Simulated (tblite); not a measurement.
**C3H3I (SMILES IC1=CC1) at GFN2-xTB**

What is the electronic atomisation energy of C3H3I at GFN2-xTB? 

The results are computed with tblite 0.8.0.

15 further runs of the same task are left out: 15 set aside as unsound or not needed.

### Step 1. Starting point

The species is C3H3I (7 atoms), meant as a singlet with charge 0. As SMILES, `IC1=CC1`. Geometry: optimised at GFN2-xTB.

Bond lengths: I1–C2 2.059 Å, C2–C3 1.297 Å, C2–C4 1.493 Å, C3–C4 1.515 Å, C3–H5 1.061 Å, C4–H6 1.084 Å, C4–H7 1.084 Å. Some angles: I1–C2–C3 150.2°, I1–C2–C4 144.4°, C3–C2–C4 65.3°, C2–C3–C4 63.6°, C2–C4–C3 51.1°, C2–C3–H5 151.6°, C4–C3–H5 144.9°, C2–C4–H6 119.7°, C2–C4–H7 119.7°, C3–C4–H6 119.5°.

### Step 2. Vibrational wavenumbers at GFN2-xTB

Contents of start.xyz:

```xyz
7

I     -2.025265    -1.899467     0.050414
C     -0.427412    -0.601290     0.060904
C      0.831215    -0.366955     0.268106
C     -0.003904     0.806126    -0.203843
H      1.804099    -0.680556     0.552735
H     -0.271694     1.588199     0.498125
H      0.092972     1.153932    -1.226430
```

Contents of xtb_job.py:

```python
"""GFN2-xTB harmonic vibrations"""
import json
import numpy as np
from tblite.interface import Calculator
from tblite.interface import symbols_to_numbers
from ase.data import atomic_masses

symbols = list(map(str, np.loadtxt("start.xyz", skiprows=2, usecols=0, dtype=str, ndmin=1)))
numbers = np.array(symbols_to_numbers(symbols))
positions = np.loadtxt("start.xyz", skiprows=2, usecols=(1, 2, 3), ndmin=2) / 0.5291772

calculator = Calculator("GFN2-xTB", numbers, positions, charge=0, uhf=0)
calculator.set("verbosity", 0)
calculator.set("accuracy", 0.01)
res = calculator.singlepoint()
h = 0.005  # bohr
n = positions.size
H, D = np.zeros((n, n)), np.zeros((n, 3))
for a in range(n):
    g, d = [], []
    for sign in (1, -1):
        x = positions.ravel().copy()
        x[a] += sign * h
        calculator.update(x.reshape(-1, 3))
        y = calculator.singlepoint()
        g.append(y.get('gradient').ravel())
        d.append(y.get('dipole'))
    H[a], D[a] = (g[0] - g[1]) / (2 * h), (d[0] - d[1]) / (2 * h)
mass = np.repeat(atomic_masses[numbers], 3)
H = (H + H.T) / 2 / np.sqrt(np.outer(mass, mass))
# project out translations and rotations
com = positions - atomic_masses[numbers] @ positions / atomic_masses[numbers].sum()
T = [np.tile(v, len(numbers)) for v in np.eye(3)] + [np.cross(com, v).ravel() for v in np.eye(3)]
U, sv, _ = np.linalg.svd((np.array(T) * np.sqrt(mass)).T)
Q = U[:, (sv > 1e-3 * sv.max()).sum():]
w, V = np.linalg.eigh(Q.T @ H @ Q)
freq = np.sign(w) * np.sqrt(np.abs(w)) * 5140.487
inten = (((Q @ V).T / np.sqrt(mass)) @ D) ** 2
inten = inten.sum(axis=1) * 974.88
print(f"E = {res.get('energy'):.8f} Eh, max gradient {np.abs(res.get('gradient')).max():.2e} Eh/bohr")
print("mode   frequency/cm^-1   IR/(km/mol)")
for i, (v, s) in enumerate(zip(freq, inten), 1):
    print(f"{i:4d} {v:14.2f} {s:14.3f}")
zpe = freq[freq > 0].sum() / 2 / 219474.63
print(f"imaginary modes: {(freq < -10).sum()}, zero-point energy {zpe:.6f} Eh = {zpe * 27.211386:.4f} eV")
out = {k: np.asarray(res.get(k)).tolist() for k in ("energy", "gradient", "charges", "dipole", "orbital-energies", "orbital-occupations")}
out.update(symbols=symbols, positions=(positions * 0.529177210903).tolist(), frequencies=freq.tolist(), intensities=inten.tolist(), zpe=zpe)
json.dump(out, open("results.json", "w"))
```

Run with:

```console
$ python xtb_job.py
```

Output:

```text
E = -11.65499640 Eh, max gradient 2.18e-05 Eh/bohr
mode   frequency/cm^-1   IR/(km/mol)
   1         256.46          1.063
   2         257.97          0.002
   3         402.51          3.660
   4         663.02         19.727
   5         870.67         14.512
   6         934.22         18.277
   7         976.79          0.405
   8        1048.93         39.298
   9        1052.85          7.749
  10        1197.47          0.441
  11        1486.79          2.107
  12        1811.81         43.499
  13        3014.39         37.219
  14        3026.81         28.908
  15        3246.42          3.752
imaginary modes: 0, zero-point energy 0.046126 Eh = 1.2552 eV
```

Run time: 0.66 s. Hardware: 1 thread of Intel Xeon at 2.70GHz, shared host.

### Step 3. The C atom: a single-point energy at GFN2-xTB

Contents of geom.xyz:

```xyz
1

C      0.000000     0.000000     0.000000
```

Contents of xtb_job.py:

```python
# GFN2-xTB single point with ASE
import json
import numpy as np
from ase.io import read
from tblite.ase import TBLite
from ase.units import Hartree
from ase.units import Debye

system = read("geom.xyz")
start = system.get_positions()

system.calc = TBLite(
    method="GFN2-xTB",
    charge=0,
    multiplicity=3,
    accuracy=0.1,
    spin_polarization=1.0,
)
print(f"Energy: {system.get_potential_energy() / Hartree:.6f} Eh")
print(f"Dipole: {np.linalg.norm(system.get_dipole_moment()) / Debye:.4f} D")
print("Charges:", np.round(system.get_charges(), 4))
json.dump(dict(energy=system.get_potential_energy(), forces=system.get_forces().tolist(), dipole=system.get_dipole_moment().tolist(), charges=system.get_charges().tolist(),
               symbols=system.get_chemical_symbols(), start=start.tolist(), final=system.positions.tolist()), open("results.json", "w"))
```

Run with:

```console
$ python xtb_job.py
```

Output:

```text
------------------------------------------------------------
  cycle        total energy    energy error   density error
------------------------------------------------------------
      1     -1.838646372474  -1.8386464E+00   5.2223297E-01
      2     -1.838646372474   0.0000000E+00   3.1333978E-01
      3     -1.838646372474   1.9761970E-14   1.8798507E-05
      4     -1.838646372474   0.0000000E+00   8.7984014E-14
------------------------------------------------------------

 total:                                   0.001 sec
Energy: -1.838646 Eh
Dipole: 0.0000 D
Charges: [0.]
```

Run time: 1.1 s. Hardware: 1 thread of Intel Xeon at 2.70GHz, shared host.

### Step 4. The H atom: a single-point energy at GFN2-xTB

Contents of xtb_job.py:

```python
# GFN2-xTB single point
import json
import numpy as np
from tblite.interface import Calculator

symbols = ["H"]
numbers = np.array([1])
positions = np.array([  # bohr
    [0.000000, 0.000000, 0.000000],
])

calculator = Calculator("GFN2-xTB", numbers, positions, charge=0, uhf=1)
calculator.set("verbosity", 0)
calculator.set("accuracy", 0.1)
calculator.add("spin-polarization", 1.0)
wfn = calculator.singlepoint()

print(f"Energy: {wfn.get('energy'):.8f} Eh")
eps = np.atleast_2d(wfn.get("orbital-energies")) * 27.211386
occ = np.atleast_2d(wfn.get("orbital-occupations"))
filled = occ.sum(axis=0) if eps.shape[0] == 1 else occ[0]
homo = np.nonzero(filled > 0.5)[0].max()
print("  MO   occupation   energy/eV")
for i in range(max(0, homo - 4), min(eps.shape[1], homo + 5)):
    print(f"{i + 1:4d} {filled[i]:10.4f} {eps[0, i]:12.4f}")
mu = wfn.get("dipole") * 2.541746
print(f"|mu|: {np.linalg.norm(mu):.4f} D, components " + " ".join(f"{c:.4f}" for c in mu))
q = wfn.get("charges")
print("Charges:", " ".join(f"{s}{i + 1}={c:+.4f}" for i, (s, c) in enumerate(zip(symbols, q))))
out = {k: np.asarray(wfn.get(k)).tolist() for k in ("energy", "gradient", "charges", "dipole", "orbital-energies", "orbital-occupations")}
out.update(symbols=symbols, positions=(positions * 0.529177210903).tolist())
json.dump(out, open("results.json", "w"))
```

Run the same way, it converges to -0.42930 Eh (log not shown).

### Step 5. The I atom: the energy at GFN2-xTB

Contents of script.py:

```python
import json
import numpy as np
from ase import Atom, Atoms
from tblite.ase import TBLite
from ase.units import Debye

system = Atoms([
    Atom("I", (0.000000, 0.000000, 0.000000)),
])
start = system.get_positions()

system.calc = TBLite(
    method="GFN2-xTB",
    charge=0,
    multiplicity=2,
    accuracy=0.1,
    spin_polarization=1.0,
)
print(f"E: {system.get_potential_energy():.6f} eV")
print(f"Dipole: {np.linalg.norm(system.get_dipole_moment()) / Debye:.4f} D")
print("Charges:", np.round(system.get_charges(), 4))
json.dump(dict(energy=system.get_potential_energy(), forces=system.get_forces().tolist(), dipole=system.get_dipole_moment().tolist(), charges=system.get_charges().tolist(),
               symbols=system.get_chemical_symbols(), start=start.tolist(), final=system.positions.tolist()), open("results.json", "w"))
```

Run with:

```console
$ python script.py
```

Output:

```text
------------------------------------------------------------
  cycle        total energy    energy error   density error
------------------------------------------------------------
      1     -3.785367764499  -3.7853678E+00   2.0412415E-01
      2     -3.785367764499   0.0000000E+00   1.2247449E-01
      3     -3.785367764499   0.0000000E+00   7.3477345E-06
      4     -3.785367764499   0.0000000E+00   5.7335701E-15
------------------------------------------------------------

 total:                                   0.001 sec
E: -103.005103 eV
Dipole: 0.0000 D
Charges: [-0.]
```

Wall time 0.29 s (1 thread of Intel Xeon at 2.70GHz, shared host).

### Step 6. Results

Level: GFN2-xTB.

```
                                     quantity         value
                       molecule: total energy  -11.65500 Eh
                      molecule: dipole moment        2.19 D
                        molecule: HOMO energy     -10.86 eV
                        molecule: LUMO energy      -6.53 eV
                      molecule: HOMO–LUMO gap       4.33 eV
           molecule: largest force on an atom    0.001 eV/Å
         molecule: lowest harmonic wavenumber      256 cm⁻¹
        molecule: highest harmonic wavenumber     3246 cm⁻¹
                  molecule: zero-point energy  121.1 kJ/mol
                         C atom: total energy   -1.83865 Eh
                        C atom: dipole moment        0.00 D
             C atom: largest force on an atom    0.000 eV/Å
                         H atom: total energy   -0.42930 Eh
                        H atom: dipole moment        0.00 D
H atom: HOMO energy (as the program lists it)     -12.66 eV
             H atom: largest force on an atom    0.000 eV/Å
                         I atom: total energy   -3.78537 Eh
                        I atom: dipole moment        0.00 D
             I atom: largest force on an atom    0.000 eV/Å
                electronic atomisation energy     29.002 eV
```

Taking the molecule apart into free atoms costs 29.00 eV (669 kcal/mol), before zero-point energy and without spin-orbit coupling. Tight-binding and semi-empirical models aren't fitted to free atoms, so this value can be far from the true one. All 15 modes (molecule) are real, so the shape is a minimum at this level. Mulliken charges (molecule) run from -0.09 on I1 to +0.07 on H5.
